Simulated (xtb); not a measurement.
# C2H5BFSi− (SMILES [BH3-]C#C[SiH2]F): GFN1-xTB

What is the vertical ionisation energy of C2H5BFSi− at GFN1-xTB? 

The calculation is run with xtb 6.7.1.

3 further runs of the same task are left out: 3 set aside as unsound or not needed.

## Step 1: Starting point

C2H5BFSi−: 10 atoms, total charge -1, spin state singlet. As SMILES, `[BH3-]C#C[SiH2]F`. The coordinates come from a GFN2-xTB relaxation.

Bond lengths: B1–C2 1.562 Å, C2–C3 1.222 Å, C3–Si4 1.807 Å, Si4–F5 1.641 Å, B1–H6 1.221 Å, B1–H7 1.220 Å, B1–H8 1.221 Å, Si4–H9 1.477 Å, Si4–H10 1.476 Å. Some angles: B1–C2–C3 179.9°, C2–C3–Si4 177.3°, C3–Si4–F5 113.5°, C2–B1–H6 108.7°, C2–B1–H7 109.2°, C2–B1–H8 108.6°, C3–Si4–H9 116.2°, C3–Si4–H10 116.2°, F5–Si4–H9 100.2°, F5–Si4–H10 100.2°.

## Step 2: Energy and gradient at GFN1-xTB

struc.xyz

```xyz
10
start
B     -0.82475000    -2.16547000     0.38800000
C     -0.27853000    -0.72605000     0.12462000
C      0.14886000     0.40050000    -0.08041000
Si     0.83053000     2.05791000    -0.31510000
F      0.16162000     2.86717000    -1.57653000
H     -1.40822000    -2.17153000     1.46058000
H     -1.58987000    -2.47558000    -0.50985000
H      0.11899000    -2.94018000     0.42174000
H      0.58426000     3.02466000     0.77468000
H      2.25711000     2.12858000    -0.68773000
```

On the command line:

```console
xtb --grad --gfn 1 --chrg -1 -- struc.xyz > xtb.out
```

Log:

```text
* xtb version 6.7.1
[...]
          :  # basis functions                  36          :
[...]
          :  # electrons                        28          :
[...]
          :  Hamiltonian                  GFN1-xTB          :
[...]
          :  net charge                         -1          :
          :  unpaired electrons                  0          :
[...]
   *** convergence criteria satisfied after 11 iterations ***
[...]
         ::                     SUMMARY                     ::
         :::::::::::::::::::::::::::::::::::::::::::::::::::::
         :: total energy             -15.572136930208 Eh    ::
         :: gradient norm              0.046888677063 Eh/a0 ::
         :: HOMO-LUMO gap              4.206271694469 eV    ::
         ::.................................................::
         :: SCC energy               -15.753099159319 Eh    ::
         :: -> electrostatic           0.117029570998 Eh    ::
         :: repulsion energy           0.183766886644 Eh    ::
         :: dispersion energy         -0.002804657533 Eh    ::
         :: halogen bond corr.         0.000000000000 Eh    ::
         :: add. restraining           0.000000000000 Eh    ::
         :: total charge              -1.000000000000 e     ::
         :::::::::::::::::::::::::::::::::::::::::::::::::::::
[...]
        14        2.0000           -0.2255614              -6.1378 (HOMO)
        15                         -0.0709838              -1.9316 (LUMO)
[...]
     #   Z sym  total        # sym  WBO       # sym  WBO       # sym  WBO
 ---------------------------------------------------------------------------
     1   5 B    3.806 --     2 C    1.015     7 H    0.919     6 H    0.917
                             8 H    0.917
     2   6 C    3.855 --     3 C    2.544     1 B    1.015     4 Si   0.204
     3   6 C    3.973 --     2 C    2.544     4 Si   1.266
     4  14 Si   4.587 --     3 C    1.266     5 F    1.192    10 H    0.935
                             9 H    0.935     2 C    0.204
     5   9 F    1.233 --     4 Si   1.192
     6   1 H    0.989 --     1 B    0.917
     7   1 H    0.989 --     1 B    0.919
     8   1 H    0.989 --     1 B    0.917
     9   1 H    0.989 --     4 Si   0.935
    10   1 H    0.989 --     4 Si   0.935
 ---------------------------------------------------------------------------
[...]
          | TOTAL ENERGY              -15.572136930208 Eh   |
          | GRADIENT NORM               0.046888677063 Eh/α |
          | HOMO-LUMO GAP               4.206271694469 eV   |
           -------------------------------------------------
[...]
```

Standard error:

```text
normal termination of xtb
```

Run time: 0.043 s. Hardware: 1 thread of Intel Xeon Platinum 8259CL at 2.50GHz (Skylake/Cascade Lake), shared host.

## Step 3: Doublet neutral C2H5BFSi at the same level

coord

```
$coord angs
    -0.8247500    -2.1654700     0.3880000  B
    -0.2785300    -0.7260500     0.1246200  C
     0.1488600     0.4005000    -0.0804100  C
     0.8305300     2.0579100    -0.3151000  Si
     0.1616200     2.8671700    -1.5765300  F
    -1.4082200    -2.1715300     1.4605800  H
    -1.5898700    -2.4755800    -0.5098500  H
     0.1189900    -2.9401800     0.4217400  H
     0.5842600     3.0246600     0.7746800  H
     2.2571100     2.1285800    -0.6877300  H
$end
```

On the command line:

```console
xtb coord --gfn1 --uhf 1 --grad > out.txt 2> xtb.err
```

Log:

```text
* xtb version 6.7.1
[...]
[WARNING] Please study the warnings concerning your input carefully
-1- prog_main_parseArguments: The use of '--gfn1' is discouraged, please use '--gfn 1' next time
########################################################################
[...]
          :  # basis functions                  36          :
[...]
          :  # electrons                        27          :
[...]
          :  Hamiltonian                  GFN1-xTB          :
[...]
          :  net charge                          0          :
          :  unpaired electrons                  1          :
[...]
   *** convergence criteria satisfied after 14 iterations ***
[...]
         ::                     SUMMARY                     ::
         :::::::::::::::::::::::::::::::::::::::::::::::::::::
         :: total energy             -15.239631185114 Eh    ::
         :: gradient norm              0.083385191538 Eh/a0 ::
         :: HOMO-LUMO gap              4.820969683748 eV    ::
         ::.................................................::
         :: SCC energy               -15.420593414225 Eh    ::
         :: -> electrostatic           0.013749434039 Eh    ::
         :: repulsion energy           0.183766886644 Eh    ::
         :: dispersion energy         -0.002804657533 Eh    ::
         :: halogen bond corr.         0.000000000000 Eh    ::
         :: add. restraining           0.000000000000 Eh    ::
         :: total charge               0.000000000014 e     ::
         :::::::::::::::::::::::::::::::::::::::::::::::::::::
[...]
        14        1.4129           -0.4399433             -11.9715 (HOMO)
        15                         -0.2627760              -7.1505 (LUMO)
[...]
     #   Z sym  total        # sym  WBO       # sym  WBO       # sym  WBO
 ---------------------------------------------------------------------------
     1   5 B    3.462 --     2 C    1.091     7 H    0.784     8 H    0.767
                             6 H    0.763
     2   6 C    3.795 --     3 C    2.417     1 B    1.091     4 Si   0.141
     3   6 C    3.684 --     2 C    2.417     4 Si   1.097
     4  14 Si   4.357 --     5 F    1.265     3 C    1.097     9 H    0.908
                            10 H    0.908     2 C    0.141
     5   9 F    1.304 --     4 Si   1.265
     6   1 H    0.863 --     1 B    0.763
     7   1 H    0.858 --     1 B    0.784
     8   1 H    0.861 --     1 B    0.767
     9   1 H    0.972 --     4 Si   0.908
    10   1 H    0.972 --     4 Si   0.908
 ---------------------------------------------------------------------------
[...]
          | TOTAL ENERGY              -15.239631185114 Eh   |
          | GRADIENT NORM               0.083385191538 Eh/α |
          | HOMO-LUMO GAP               4.820969683748 eV   |
           -------------------------------------------------
[...]
```

Standard error:

```text
normal termination of xtb
```

It took 0.046 s on 1 thread of Intel Xeon Platinum 8259CL at 2.50GHz (Skylake/Cascade Lake), shared host.

## Step 4: Results

Level: GFN1-xTB.

| quantity | value |
| --- | --- |
| singlet C2H5BFSi−: total energy | -15.57214 Eh |
| singlet C2H5BFSi−: HOMO energy | -6.14 eV |
| singlet C2H5BFSi−: LUMO energy | -1.93 eV |
| singlet C2H5BFSi−: HOMO–LUMO gap | 4.21 eV |
| singlet C2H5BFSi−: dispersion energy | -7.36 kJ/mol |
| singlet C2H5BFSi−: largest force on an atom | 1.645 eV/Å |
| doublet neutral C2H5BFSi: total energy | -15.23963 Eh |
| doublet neutral C2H5BFSi: dipole moment | 1.57 D |
| doublet neutral C2H5BFSi: HOMO energy (partly filled) | -11.97 eV |
| doublet neutral C2H5BFSi: LUMO energy | -7.15 eV |
| doublet neutral C2H5BFSi: dispersion energy | -7.36 kJ/mol |
| doublet neutral C2H5BFSi: largest force on an atom | 2.729 eV/Å |
| vertical detachment energy (to the doublet neutral) | 9.048 eV |

The vertical ionisation energy comes to 9.05 eV (209 kcal/mol). The largest force (singlet C2H5BFSi−) is 1.65 eV/Å: the shape isn't a stationary point for this species at this level. xTB total energies overstate such differences by several eV unless an empirical shift is taken off; none is applied here. Mulliken charges (singlet C2H5BFSi−) run from -0.29 on F5 to +0.26 on Si4. Mulliken charges (doublet neutral C2H5BFSi) run from -0.24 on F5 to +0.39 on Si4.
